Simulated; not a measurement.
# Lu2SiBr2: a trial structure relaxed, part 3 of 4

Aim: relax a trial structure of Lu2SiBr2 and see where it ends.

DFT PBE, scalar-relativistic, plane waves, PAW.

**4. Relaxation on the finer mesh**

The end of the coarse run is made exact in the group found at a tolerance of 0.06 Å and reduced to its primitive cell.

Contents of input.yaml:

```yaml
crystal:
  lattice:
    - [5.2192315083, 0.0, 0.0]
    - [0.0, 5.2192315083, 0.0]
    - [0.0, 0.0, 7.6910563791]
  atoms:
    - { symbol: Lu, position: [0.0, 0.5, 0.8381640776] }
    - { symbol: Lu, position: [0.5, 0.0, 0.8381640776] }
    - { symbol: Si, position: [0.0, 0.0, 0.7986185487] }
    - { symbol: Br, position: [0.5, 0.5, 0.0614271899] }
    - { symbol: Br, position: [0.5, 0.5, 0.6238461863] }
basis:
  ecutwfc: 420
kpoints:
  mp_grid: { grid: [8, 8, 6] }
hamiltonian:
  xc: pbe
scf:
  occupations: { method: gaussian, width: 0.1 }
output:
  forces: true
  stress: true
  eigenvalues: true
  write_density: true
  write_potential: true
  elf: true
  volumetric_format: npy
relax:
  adjacent_minimum: "off"
  f_tol: 0.01
  max_steps: 80
  cell: { stress_tol: 0.05 }
```

Run with:

```sh
$ dft run input.yaml --threads 1 --pin off --max-ram 2560MiB --backend cpu --events-out ev --progress --plain --runs-dir out
```

The program printed:

```text
Warning: RAYON_NUM_THREADS=1 ignored (pool sized by the plan → 1); use --threads N
[... 10 set-up lines as earlier in the session ...]
Crystal: 5 atoms, lattice volume = 209.507 Å³
Basis set: ecut = 420 eV, 4129 PW (Γ), exchange–correlation on 72×72×108 points (8 copies of the dense FFT grid, shifted against one another)
Bands: 41, of which v1, the nominal top of the filled ones, is band 34 counted from 1 (33 counted from 0)
Symmetry: 8 space group operations
Space group: P4mm (ITA 99), of the structure as read, at distance tolerance 5.9e-5 Å
k-points: 60 of 384 (time reversal used)
[... 10 set-up lines as earlier in the session ...]
SCF iter   1: F=—  HF=-35670.816811 eV  |F-HF|=—  |Δ(HF+E_count)|=         —  Δρ=2.85e-3  dr2=3.47e-2  ethr=1.77e-3  ⟨swp⟩=7.7  Hψ=11563  notcnv=0
preconditioner: auto → Resta (q_TF=auto, 2.262 Å⁻¹)  ε∞=6.5  [insulator: Δε(μ)=0.516 eV  Ē_g=7.884 eV  σ=0.100 eV  W_gap=0.55  n_scr=36 (ndim 8)  ℏωp=18.5 eV  f_vac=0.342  D(μ)=0.46/eV (n_scr^D=0)  ε∞_Penn≈6.5]
SCF iter   2: F=—  HF=-35670.813158 eV  |F-HF|=—  |Δ(HF+E_count)|=   3.65e-3  Δρ=1.48e-3  dr2=7.80e-3  ethr=5.10e-5  ⟨swp⟩=2.3  Hψ=4987  notcnv=0  defer=5
SCF iter   3: F=—  HF=-35670.814127 eV  |F-HF|=—  |Δ(HF+E_count)|=   9.69e-4  Δρ=5.69e-4  dr2=1.07e-3  ethr=1.15e-5  ⟨swp⟩=2.0  Hψ=3870  notcnv=0  defer=5
SCF iter   4: F=—  HF=-35670.813959 eV  |F-HF|=—  |Δ(HF+E_count)|=   1.69e-4  Δρ=4.15e-4  dr2=4.97e-4  ethr=1.57e-6  ⟨swp⟩=3.2  Hψ=5174  notcnv=0  defer=5
SCF iter   5: F=—  HF=-35670.814081 eV  |F-HF|=—  |Δ(HF+E_count)|=   1.22e-4  Δρ=1.54e-4  dr2=1.26e-4  ethr=7.31e-7  ⟨swp⟩=2.0  Hψ=3739  notcnv=0  defer=5
SCF iter   6: F=—  HF=-35670.814191 eV  |F-HF|=—  |Δ(HF+E_count)|=   1.11e-4  Δρ=5.48e-5  dr2=1.66e-5  ethr=1.86e-7  ⟨swp⟩=2.0  Hψ=3800  notcnv=0  defer=5
SCF iter   7: F=—  HF=-35670.814346 eV  |F-HF|=—  |Δ(HF+E_count)|=   1.55e-4  Δρ=1.98e-5  dr2=2.07e-6  ethr=2.44e-8  ⟨swp⟩=2.0  Hψ=4183  notcnv=0  defer=5
SCF iter   8: F=—  HF=-35670.814347 eV  |F-HF|=—  |Δ(HF+E_count)|=   1.10e-6  Δρ=7.43e-6  dr2=1.85e-7  ethr=3.04e-9  ⟨swp⟩=2.3  Hψ=4017  notcnv=0  defer=5
SCF iter   9: F=-35670.814348 eV  HF=-35670.814348 eV  |F-HF|=1.29e-8  |Δ(HF+E_count)|=   9.53e-8  Δρ=2.37e-6  dr2=2.91e-8  ethr=1.47e-10  ⟨swp⟩=18.2  Hψ=25076  notcnv=0
SCF 1 converged in 9 iterations: F = -35670.814348 eV  dr2 = 2.91e-8
relax step   1: F+E_penalty+E_count = -35670.81434756 eV  Δ(F+E_penalty+E_count) = +0.000e0 eV  max|allowed force component| = 3.248e-2 eV/Å  Δτ_max = 0.0000 Å  P = +0.055 GPa  Ω = 209.507 Å³  (9 SCF iters, dr2 threshold 1.00e-7 eV, accepted)
Crystal: 5 atoms, lattice volume = 210.311 Å³
Basis set: ecut = 420 eV, 4137 PW (Γ), exchange–correlation on 72×72×108 points (8 copies of the dense FFT grid, shifted against one another)
[... 2 set-up lines as earlier in the session ...]
iter 1 solved again at ethr=2.11e-6 eV; its pass at ethr=3.10e-3 eV (dr2=1.43e-3 eV) is discarded
SCF iter   1: F=—  HF=-35670.815385 eV  |F-HF|=—  |Δ(HF+E_count)|=         —  Δρ=5.24e-4  dr2=1.40e-3  ethr=2.11e-6  ⟨swp⟩=2.6  Hψ=12564  notcnv=0
preconditioner: auto → Resta (q_TF=auto, 2.260 Å⁻¹)  ε∞=6.4  [insulator: Δε(μ)=0.530 eV  Ē_g=7.912 eV  σ=0.100 eV  W_gap=0.61  n_scr=36 (ndim 8)  ℏωp=18.5 eV  f_vac=0.349  D(μ)=0.54/eV (n_scr^D=0)  ε∞_Penn≈6.4]
SCF iter   2: F=—  HF=-35670.815114 eV  |F-HF|=—  |Δ(HF+E_count)|=   2.71e-4  Δρ=2.76e-4  dr2=4.72e-4  ethr=2.05e-6  ⟨swp⟩=2.0  Hψ=2759  notcnv=0
SCF iter   3: F=—  HF=-35670.815020 eV  |F-HF|=—  |Δ(HF+E_count)|=   9.35e-5  Δρ=9.53e-5  dr2=3.99e-5  ethr=6.95e-7  ⟨swp⟩=2.0  Hψ=3905  notcnv=0
SCF iter   4: F=—  HF=-35670.815138 eV  |F-HF|=—  |Δ(HF+E_count)|=   1.18e-4  Δρ=8.40e-5  dr2=2.28e-5  ethr=5.87e-8  ⟨swp⟩=3.0  Hψ=5087  notcnv=0
SCF iter   5: F=—  HF=-35670.815128 eV  |F-HF|=—  |Δ(HF+E_count)|=   1.05e-5  Δρ=2.74e-5  dr2=5.13e-6  ethr=3.35e-8  ⟨swp⟩=2.0  Hψ=4367  notcnv=0
SCF iter   6: F=—  HF=-35670.815127 eV  |F-HF|=—  |Δ(HF+E_count)|=   8.34e-7  Δρ=1.29e-5  dr2=1.19e-6  ethr=7.54e-9  ⟨swp⟩=2.4  Hψ=3557  notcnv=0
SCF iter   7: F=—  HF=-35670.815127 eV  |F-HF|=—  |Δ(HF+E_count)|=   2.27e-7  Δρ=4.37e-6  dr2=1.12e-7  ethr=1.76e-9  ⟨swp⟩=2.7  Hψ=4307  notcnv=0
SCF iter   8: F=-35670.815127 eV  HF=-35670.815127 eV  |F-HF|=7.35e-10  |Δ(HF+E_count)|=   1.68e-8  Δρ=1.79e-6  dr2=8.55e-9  ethr=9.69e-11  ⟨swp⟩=13.3  Hψ=23558  notcnv=0
SCF 2 converged in 8 iterations: F = -35670.815127 eV  dr2 = 8.55e-9
relax step   2: F+E_penalty+E_count = -35670.81512655 eV  Δ(F+E_penalty+E_count) = -7.790e-4 eV  max|allowed force component| = 2.932e-2 eV/Å  Δτ_max = 0.0196 Å  P = +0.006 GPa  Ω = 210.311 Å³  energy of the carried Pulay correction = -1.016e-4 eV  (8 SCF iters, dr2 threshold 6.59e-8 eV, accepted)
Crystal: 5 atoms, lattice volume = 212.054 Å³
Basis set: ecut = 420 eV, 4185 PW (Γ), exchange–correlation on 72×72×108 points (8 copies of the dense FFT grid, shifted against one another)
iter 1 solved again at ethr=1.77e-5 eV; its pass at ethr=3.10e-3 eV (dr2=1.21e-2 eV) is discarded
SCF iter   1: F=—  HF=-35670.819579 eV  |F-HF|=—  |Δ(HF+E_count)|=         —  Δρ=1.91e-3  dr2=1.20e-2  ethr=1.77e-5  ⟨swp⟩=2.2  Hψ=13395  notcnv=0
preconditioner: auto → Resta (q_TF=auto, 2.257 Å⁻¹)  ε∞=6.4  [insulator: Δε(μ)=0.596 eV  Ē_g=7.909 eV  σ=0.100 eV  W_gap=0.70  n_scr=36 (ndim 8)  ℏωp=18.4 eV  f_vac=0.353  D(μ)=0.61/eV (n_scr^D=0)  ε∞_Penn≈6.4]
SCF iter   2: F=—  HF=-35670.817356 eV  |F-HF|=—  |Δ(HF+E_count)|=   2.22e-3  Δρ=1.02e-3  dr2=4.47e-3  ethr=1.77e-5  ⟨swp⟩=1.6  Hψ=2498  notcnv=0
SCF iter   3: F=—  HF=-35670.816749 eV  |F-HF|=—  |Δ(HF+E_count)|=   6.07e-4  Δρ=3.76e-4  dr2=4.13e-4  ethr=6.58e-6  ⟨swp⟩=2.0  Hψ=4376  notcnv=0
SCF iter   4: F=—  HF=-35670.816777 eV  |F-HF|=—  |Δ(HF+E_count)|=   2.80e-5  Δρ=3.07e-4  dr2=2.29e-4  ethr=6.07e-7  ⟨swp⟩=3.0  Hψ=5323  notcnv=0
SCF iter   5: F=—  HF=-35670.816603 eV  |F-HF|=—  |Δ(HF+E_count)|=   1.74e-4  Δρ=1.44e-4  dr2=6.15e-5  ethr=3.37e-7  ⟨swp⟩=3.2  Hψ=5232  notcnv=0
SCF iter   6: F=—  HF=-35670.816579 eV  |F-HF|=—  |Δ(HF+E_count)|=   2.40e-5  Δρ=8.54e-5  dr2=2.12e-5  ethr=9.04e-8  ⟨swp⟩=2.0  Hψ=4401  notcnv=0
SCF iter   7: F=—  HF=-35670.816725 eV  |F-HF|=—  |Δ(HF+E_count)|=   1.46e-4  Δρ=1.50e-5  dr2=1.20e-6  ethr=3.11e-8  ⟨swp⟩=2.0  Hψ=4377  notcnv=0
SCF iter   8: F=—  HF=-35670.816726 eV  |F-HF|=—  |Δ(HF+E_count)|=   4.00e-7  Δρ=6.12e-6  dr2=1.23e-7  ethr=1.76e-9  ⟨swp⟩=2.1  Hψ=4479  notcnv=0
SCF iter   9: F=-35670.816726 eV  HF=-35670.816726 eV  |F-HF|=4.37e-11  |Δ(HF+E_count)|=   4.02e-8  Δρ=2.81e-6  dr2=1.59e-8  ethr=7.90e-11  ⟨swp⟩=14.7  Hψ=23674  notcnv=0
SCF 3 converged in 9 iterations: F = -35670.816726 eV  dr2 = 1.59e-8
relax step   3: F+E_penalty+E_count = -35670.81672581 eV  Δ(F+E_penalty+E_count) = -1.599e-3 eV  max|allowed force component| = 9.149e-3 eV/Å  Δτ_max = 0.0775 Å  P = -0.028 GPa  Ω = 212.054 Å³  energy of the carried Pulay correction = -3.206e-4 eV  (9 SCF iters, dr2 threshold 5.37e-8 eV, accepted)
[... 14 lines left out ...]
relax step   4: F+E_penalty+E_count = -35670.81702590 eV  Δ(F+E_penalty+E_count) = -3.001e-4 eV  max|allowed force component| = 1.655e-2 eV/Å  Δτ_max = 0.0406 Å  P = +0.009 GPa  Ω = 212.896 Å³  energy of the carried Pulay correction = -4.258e-4 eV  (10 SCF iters, dr2 threshold 7.35e-9 eV, accepted)
[... 14 lines left out ...]
relax step   5: F+E_penalty+E_count = -35670.81714186 eV  Δ(F+E_penalty+E_count) = -1.160e-4 eV  max|allowed force component| = 6.399e-3 eV/Å  Δτ_max = 0.0403 Å  P = +0.003 GPa  Ω = 213.868 Å³  energy of the carried Pulay correction = -5.467e-4 eV  (9 SCF iters, dr2 threshold 1.71e-8 eV, accepted)
[... 15 lines left out ...]
relax step   6: F+E_penalty+E_count = -35670.81709506 eV  Δ(F+E_penalty+E_count) = +4.679e-5 eV  max|allowed force component| = 1.441e-3 eV/Å  Δτ_max = 0.0254 Å  P = -0.014 GPa  Ω = 214.751 Å³  energy of the carried Pulay correction = -6.560e-4 eV  (11 SCF iters, accepted)
[... 16 lines left out ...]
relax step   7: F+E_penalty+E_count = -35670.81705702 eV  Δ(F+E_penalty+E_count) = +3.805e-5 eV  max|allowed force component| = 3.083e-3 eV/Å  Δτ_max = 0.0211 Å  P = +0.002 GPa  Ω = 215.288 Å³  energy of the carried Pulay correction = -7.222e-4 eV  (11 SCF iters, accepted)
[... 14 lines left out ...]
relax step   8: F+E_penalty+E_count = -35670.81702075 eV  Δ(F+E_penalty+E_count) = +3.626e-5 eV  max|allowed force component| = 2.042e-3 eV/Å  Δτ_max = 0.0113 Å  P = -0.002 GPa  Ω = 215.624 Å³  energy of the carried Pulay correction = -7.636e-4 eV  (10 SCF iters, accepted)
Initial wavefunctions: pseudopotential atomic-orbital guess (no wavefunctions were taken with the density)
iter 1 solved again at ethr=2.54e-7 eV; its pass at ethr=3.10e-3 eV (dr2=1.73e-4 eV) is discarded
SCF iter   1: F=—  HF=-35670.817217 eV  |F-HF|=—  |Δ(HF+E_count)|=         —  Δρ=5.59e-5  dr2=6.68e-7  ethr=2.54e-7  ⟨swp⟩=4.0  Hψ=19339  notcnv=0
preconditioner: auto → Resta (q_TF=auto, 2.251 Å⁻¹)  ε∞=6.3  [insulator: Δε(μ)=0.654 eV  Ē_g=7.913 eV  σ=0.100 eV  W_gap=0.74  n_scr=36 (ndim 8)  ℏωp=18.2 eV  f_vac=0.361  D(μ)=0.63/eV (n_scr^D=0)  ε∞_Penn≈6.3]
SCF iter   2: F=—  HF=-35670.817646 eV  |F-HF|=—  |Δ(HF+E_count)|=   4.29e-4  Δρ=3.07e-5  dr2=3.17e-7  ethr=9.82e-10  ⟨swp⟩=3.6  Hψ=6478  notcnv=0
SCF iter   3: F=—  HF=-35670.817738 eV  |F-HF|=—  |Δ(HF+E_count)|=   9.17e-5  Δρ=2.01e-5  dr2=6.76e-8  ethr=4.67e-10  ⟨swp⟩=3.1  Hψ=4941  notcnv=0
SCF iter   4: F=—  HF=-35670.817837 eV  |F-HF|=—  |Δ(HF+E_count)|=   9.91e-5  Δρ=6.32e-6  dr2=1.47e-8  ethr=9.93e-11  ⟨swp⟩=3.3  Hψ=5299  notcnv=0
SCF iter   5: F=—  HF=-35670.817846 eV  |F-HF|=—  |Δ(HF+E_count)|=   8.87e-6  Δρ=1.72e-6  dr2=4.32e-9  ethr=2.16e-11  ⟨swp⟩=2.8  Hψ=4659  notcnv=0
SCF iter   6: F=—  HF=-35670.817847 eV  |F-HF|=—  |Δ(HF+E_count)|=   6.18e-7  Δρ=3.79e-7  dr2=1.27e-9  ethr=6.35e-12  ⟨swp⟩=2.6  Hψ=4083  notcnv=0
SCF iter   7: F=—  HF=-35670.817847 eV  |F-HF|=—  |Δ(HF+E_count)|=   1.13e-8  Δρ=1.92e-7  dr2=5.32e-10  ethr=1.86e-12  ⟨swp⟩=2.0  Hψ=2978  notcnv=0
SCF iter   8: F=-35670.817847 eV  HF=-35670.817847 eV  |F-HF|=2.91e-11  |Δ(HF+E_count)|=  1.75e-10  Δρ=6.68e-8  dr2=1.40e-11  ethr=1.00e-12  ⟨swp⟩=6.2  Hψ=16616  notcnv=0
SCF 9 converged in 8 iterations: F = -35670.817847 eV  dr2 = 1.40e-11
relax step   9: F+E_penalty+E_count = -35670.81784653 eV  Δ(F+E_penalty+E_count) = -8.258e-4 eV  max|allowed force component| = 2.031e-3 eV/Å  Δτ_max = 0.0000 Å  P = +0.001 GPa  Ω = 215.624 Å³  stress off target by 1.39e-3 GPa  SCF on the basis re-selected at this cell (its energy is not comparable with the rows above)  (8 SCF iters)
basis re-selected at this cell: Δ(F+E_penalty+E_count) = -8.258e-4 eV, ΔP = +0.003 GPa vs the last step (what re-selecting the basis moved, of the pressure what is left beyond the Pulay correction that the steps carried, after the strain that the cell walked since its last selection, with what the two solves' SCF thresholds leave and, on support functions, any second-order correction that the steps lacked; it is no measure of the basis error at this ecutwfc). This SCF's stress stands 1.39e-3 GPa from its target on what of the cell is left free (relax.cell.stress_tol is 5.00e-2 GPa) and its largest allowed force component is 2.03e-3 eV/Å (relax.f_tol is 1.00e-2 eV/Å): within both
WARN: The input density's exchange-correlation potential varies sharply where the density is thin. Do not read a vacuum level from v_tot or v_xc, or from such a field of the output density. On a cell that repeats whose density bears no net charge and no dipole along the vacuum's axis use v_es (v_loc + v_h of the components); under efield.dipole_correction with no amplitude use v_es + v_field, which holds any external_charges[].barrier, or the levels of the report's work_function block, which leave it out; under a non-zero efield.amplitude the vacuum is tilted and has no level; on a cell that repeats and bears such a dipole with no correction it is tilted too, and efield.dipole_correction with no amplitude gives each side of its ramp a level where efield: is served; in a cell that repeats whose density bears a net charge (total_charge, or a fill off its count) it is curved and has none; of a slab under crystal.periodic whose density bears no net charge use v_es, which has a level on each side, short of where the two are joined; of another it falls or rises all the way out and has none; of a slab beside external_charges read slab_vacuum_level instead, which it has where they leave it neutral. The grid or the basis barely resolves most such structure, and the values can differ between equally converged runs; as a rule a tighter scf.convergence.dr2_threshold does not remove it. Where the density itself ripples (under the LDA too) a higher basis.ecutwfc lessens it. The files hold the spikes' plane waves up to the density's cutoff. Files: v_tot and the like, and their columns of v_z.tsv (output.write_potential); v_xc and the like, and their columns of v_comp_z.tsv (output.write_potential_components); where files of the output density stand in their place, no point of their own thin density is over the threshold below, and this is of outcome.potential() and, of a run that writes arrays (npy), the arrays of these names. Measured: with its Gaussian average of σ = 0.25 Å subtracted twice, the exchange-correlation potential is over 0.1 eV at 2940 of the grid points where the equally averaged density (valence and model cores) is under 1e-3 e/Å³, and 1.44 eV at the most among them, at an averaged density of 6.0e-4 e/Å³. See output.write_potential in the manual, Limitations
SCF converged after 8 iterations
Free energy (F): -35670.817847 eV
Harris-Foulkes:  -35670.817847 eV  (|F-HF|=2.91e-11)
Internal energy: -35670.814671 eV  (E = F + TS)
E sigma→0 (E₀):  -35670.816259 eV
Entropy (-TS):   -0.003176 eV (-0.635 meV/atom)
Fermi energy:    4.787906 eV
--- Per-component energies (eV) ---
  E_band       = -563.058691
  E_kinetic    = 1140.067486
  E_local      = -22536.176093  (includes V_loc(G=0)·N_el)
  E_nonlocal   = 1320.584575
  E_hartree    = 9799.924891
  E_xc         = -1019.160939
  E_vxc        = -768.485889  (∫ρ·V_xc dr)
  E_paw        = -19753.985714  (= ΣΔE_a)
  E_vpaw       = 681.101944  (= ΣTr[D̂ρ^β])
  E_aug_tail   = 0.000083  (compensation charges beyond the density's cutoff)
  E_ewald      = -4622.068960
  E_smearing   = -0.003176  (= −TS)
  E_closure    = -0.000000  (closes the sum)
  Σ components = -35670.817847   (vs F -35670.817847, Δ=0.00e0)
--- Forces (eV/Å), atoms counted from 1 ---
  atom   1  Lu    -0.00000000    -0.00000000    -0.00096774
  atom   2  Lu     0.00000000     0.00000000    -0.00096774
  atom   3  Si    -0.00000000    -0.00000000     0.00017120
  atom   4  Br    -0.00000000    -0.00000000    -0.00027090
  atom   5  Br     0.00000000     0.00000000     0.00203048
  max |Σ_I F_I| component: 4.70e-6 eV/Å
--- Stress (GPa, compression-positive) ---
        0.000908       0.000000      -0.000000
        0.000000       0.000908      -0.000000
       -0.000000      -0.000000       0.001392
  P = ⅓ Tr σ = 0.0011 GPa (0.011 kbar)
--- Band table (eV; the first three rows and the last of 60) ---
  k-point 0: bands = ["-52.6027", "-52.5952", "-23.4720", "-23.4427", "-23.3586", "-23.3586", "-23.0409", "-23.0409", "-12.0117", "-11.5937", "-3.2453", "-1.4407", "-1.4287", "-1.4287", "-1.4158", "-1.3379", "-1.3379", "-1.3348", "-1.3135", "-1.3058", "-1.2995", "-1.2995", "-1.2836", "-1.2593", "-1.2593", "-1.1828", "-0.1997", "-0.1997", "-0.1845", "-0.1845", "1.3198", "3.9001", "4.1497", "4.8398", "4.8398", "5.0938", "5.6657", "6.2651", "6.2651", "6.6959", "7.1768"]
  k-point 1: bands = ["-52.6027", "-52.5952", "-23.4720", "-23.4427", "-23.3586", "-23.3586", "-23.0409", "-23.0409", "-12.0087", "-11.5974", "-3.2442", "-1.4414", "-1.4286", "-1.4286", "-1.4158", "-1.3379", "-1.3379", "-1.3348", "-1.3136", "-1.3058", "-1.2994", "-1.2994", "-1.2836", "-1.2593", "-1.2593", "-1.1467", "-0.2079", "-0.2079", "-0.1766", "-0.1766", "1.2377", "3.9003", "4.1169", "4.8412", "4.8412", "5.1576", "5.6782", "6.2636", "6.2636", "6.7947", "7.1769"]
  k-point 2: bands = ["-52.6027", "-52.5952", "-23.4720", "-23.4427", "-23.3586", "-23.3586", "-23.0409", "-23.0409", "-12.0025", "-11.6050", "-3.2420", "-1.4425", "-1.4286", "-1.4286", "-1.4158", "-1.3379", "-1.3379", "-1.3348", "-1.3137", "-1.3058", "-1.2993", "-1.2993", "-1.2836", "-1.2593", "-1.2593", "-1.0687", "-0.2173", "-0.2173", "-0.1675", "-0.1675", "1.0720", "3.9006", "4.0624", "4.8442", "4.8442", "5.2704", "5.7041", "6.2604", "6.2604", "7.0170", "7.1770"]
  k-point 59: bands = ["-52.5988", "-52.5988", "-23.4560", "-23.4560", "-23.4299", "-23.2744", "-23.1478", "-22.9724", "-11.8633", "-11.6474", "-1.8652", "-1.4622", "-1.4545", "-1.4545", "-1.4141", "-1.3408", "-1.3251", "-1.3251", "-1.3188", "-1.3038", "-1.2991", "-1.2991", "-1.2515", "-1.2383", "-1.2121", "-1.2121", "-0.9609", "-0.5151", "0.0844", "0.0844", "0.8103", "2.0101", "2.0101", "2.8349", "5.8910", "5.8910", "6.8335", "7.0316", "7.6308", "7.6308", "7.8454"]
--- Relaxed structure (8 steps of the walk, 8 accepted, 1 SCFs on fresh bases) ---
  F+E_penalty+E_count = -35670.81784653 eV   max|allowed force component| = 2.031e-3 eV/Å   (the final SCF, on the basis selected at the relaxed cell)
  cell:  # Å, volume = 215.6242 Å³
    - [5.237663366089055, -4.231107078807404e-35, -1.6924428315229616e-34]
    - [-4.231107078807404e-35, 5.237663366089055, 0.0]
    - [-2.4939827280983192e-34, 0.0, 7.859994857843006]
  atoms:
    - { symbol: Lu, position: [6.503738187479135e-35, 0.5, 0.832605318955006] }
    - { symbol: Lu, position: [0.5, 3.202664712017904e-70, 0.832605318955006] }
    - { symbol: Si, position: [-5.431313273586294e-35, 6.434446986835036e-86, 0.8292906474729641] }
    - { symbol: Br, position: [0.5, 0.5, 0.04669402920380871] }
    - { symbol: Br, position: [0.5, 0.5, 0.6190247655132147] }
```

It took 19 min on 1 thread of Intel Xeon at 2.50GHz (Skylake/Cascade Lake), shared host; peak memory 0.7 GiB.

The steps of the relaxation:

```
step  energy from step 1 (eV/cell)  largest force component (eV/Å)  pressure (GPa)  volume (Å³)
   1                        0.0000                          0.0325            0.05       209.51
   2                       -0.0008                          0.0293            0.01       210.31
   3                       -0.0024                          0.0091           -0.03       212.05
   4                       -0.0027                          0.0165            0.01       212.90
   5                       -0.0028                          0.0064            0.00       213.87
   6                       -0.0027                          0.0014           -0.01       214.75
   7                       -0.0027                          0.0031            0.00       215.29
   8                       -0.0027                          0.0020            0.00       215.62
   9                       -0.0035                          0.0020            0.00       215.62
```

Step 1 is the start. Step 9 repeats the geometry before it on a plane-wave basis chosen anew for that cell, so its energy need not be comparable with the rows above.

|  | before | after | change |
| --- | --- | --- | --- |
| a (Å) | 5.219 | 5.238 | +0.4 % |
| b (Å) | 5.219 | 5.238 | +0.4 % |
| c (Å) | 7.691 | 7.860 | +2.2 % |
| volume (Å³/atom) | 41.90 | 43.12 | +2.9 % |
| shortest distance (Å) | 2.627 | 2.619 | -0.3 % |
| space group (0.01 Å) | P4mm | P4mm | same |

The run keeps the 8 symmetry operations of the start, so it could not have lowered the symmetry.

Density in a lattice plane of the grid's cell (edges 5.24 and 7.86 Å, at 0.500 of the third edge), which holds Lu and Br.

Values in e/Å³, 12 rows by 8 columns:
```
 5.10  0.94  0.14  0.34  0.56  0.34  0.14  0.94
42.48  5.01  0.13  0.10  0.12  0.10  0.13  5.01
 4.77  0.91  0.14  0.32  0.53  0.32  0.14  0.91
 0.09  0.07  0.22  1.05  0.79  1.05  0.22  0.07
 0.01  0.03  0.19  1.07  0.60  1.07  0.19  0.03
 0.00  0.01  0.06  0.35  0.70  0.35  0.06  0.01
 0.00  0.00  0.01  0.04  0.07  0.04  0.01  0.00
 0.00  0.00  0.00  0.01  0.01  0.01  0.00  0.00
 0.00  0.00  0.01  0.04  0.07  0.04  0.01  0.00
 0.00  0.01  0.06  0.35  0.69  0.35  0.06  0.01
 0.01  0.03  0.19  1.07  0.61  1.07  0.19  0.03
 0.08  0.07  0.22  1.07  0.77  1.07  0.22  0.07
```
Columns run along the first of these edges and rows up along the second, over one cell in 8 and 12 even steps from the bottom left corner. Atoms in the plane (fractional): Lu at (0.00, 0.83), Br at (0.50, 0.05), Br at (0.50, 0.62).

ELF in the same plane.

Ten even steps from '0' (0.00) to '9' (0.91):
```
5410389999983014
9961036777630169
9983001111100389
9983012222210389
9850157888751058
3200589888985002
0002798101897200
0014798101897410
0014799868997410
0002589999985200
0001367888763100
0000012343210000
0000000000000000
0000000000000000
0000135666531000
0001468999864100
0003689999986300
0014799636997410
0004798000897400
0002799414997200
```
Columns run along the first of these edges and rows up along the second, over one cell in 16 and 20 even steps from the bottom left corner. Atoms in the plane (fractional): Lu at (0.00, 0.83), Br at (0.50, 0.05), Br at (0.50, 0.62).

Both are smooth fields of the valence electrons: close to the nuclei they are not physical.

Maxima of ELF outside the ion cores: 0.91 in the shell around Br, 0.9 Å from Br; 0.90 beside Br, off the lines to its neighbours, 0.9 Å from Br; 0.83 beside Si, off the lines to its neighbours, 1.1 Å from Si.

(Continued in part 4 of 4.)
